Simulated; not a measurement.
Working through vertical energies of changing the electron count of CH4FNSiSn, SMILES F[SiH]1C=[N][SnH2]1

Program: the program's Python interface.

At the Python prompt:
```pycon
>>> import dft
>>> def energy(molecule, charge=0, unpaired=0):
...     calc = (
...         molecule.calculation()
...         .basis(gaussian="def2-TZVP")  # the orbital basis, by name
...         .functional("R2SCAN0")
...     )
...     if charge:
...         calc = calc.charge(charge)
...     if unpaired:
...         calc = calc.spin("collinear", total=unpaired)
...     return calc.run().report["free_energy_ev"]
...
>>> GEOMETRY = """
... F    -0.64970    2.10730   -0.67760
... Si    0.25090    0.98930    0.07740
... C     0.90040   -0.26220   -1.15260
... N     0.74300   -1.35470   -0.44920
... Sn   -0.93190   -0.79830    0.73600
... H     1.24990    1.51590    1.03250
... H     1.64750   -0.07550   -1.95210
... H    -2.42390   -0.91410   -0.09470
... H    -0.69780   -1.25410    2.46320
... """
>>> ch4fnsisn = dft.Crystal.molecule()
>>> for line in GEOMETRY.strip().splitlines():
...     symbol, *xyz = line.split()
...     ch4fnsisn = ch4fnsisn.atom(symbol, [float(v) for v in xyz])
...
>>> # delta-SCF style differences, no relaxation
>>> parent = energy(ch4fnsisn, 0, 0)
>>> cation = energy(ch4fnsisn, 1, 1)
>>> print(f"E(N)   = {parent:.5f} eV")
E(N)   = -19016.52834 eV
>>> print(f"E(N-1) = {cation:.5f} eV  (1 unpaired)")
E(N-1) = -19008.39156 eV  (1 unpaired)
>>> print(f"vertical ionisation energy {cation - parent:.3f} eV")
vertical ionisation energy 8.137 eV
```

At this unrelaxed geometry removing an electron costs 8.14 eV.

Total energies depend on the basis set; only differences at equal settings carry meaning. The geometry is a force-field or estimated start, not a minimum of this method, and the basis set is short of its limit. All parts are taken at fixed geometry, without zero-point energy. At an unrelaxed start these energies can be a whole eV from those at the minimum, and a small affinity can change sign. def2 sets replace the cores of elements past krypton by effective core potentials. Finished in 36 s on 1 thread of Intel(R) Xeon(R) Processor @ 2.30GHz (shared host), peak memory 0.82 GiB.
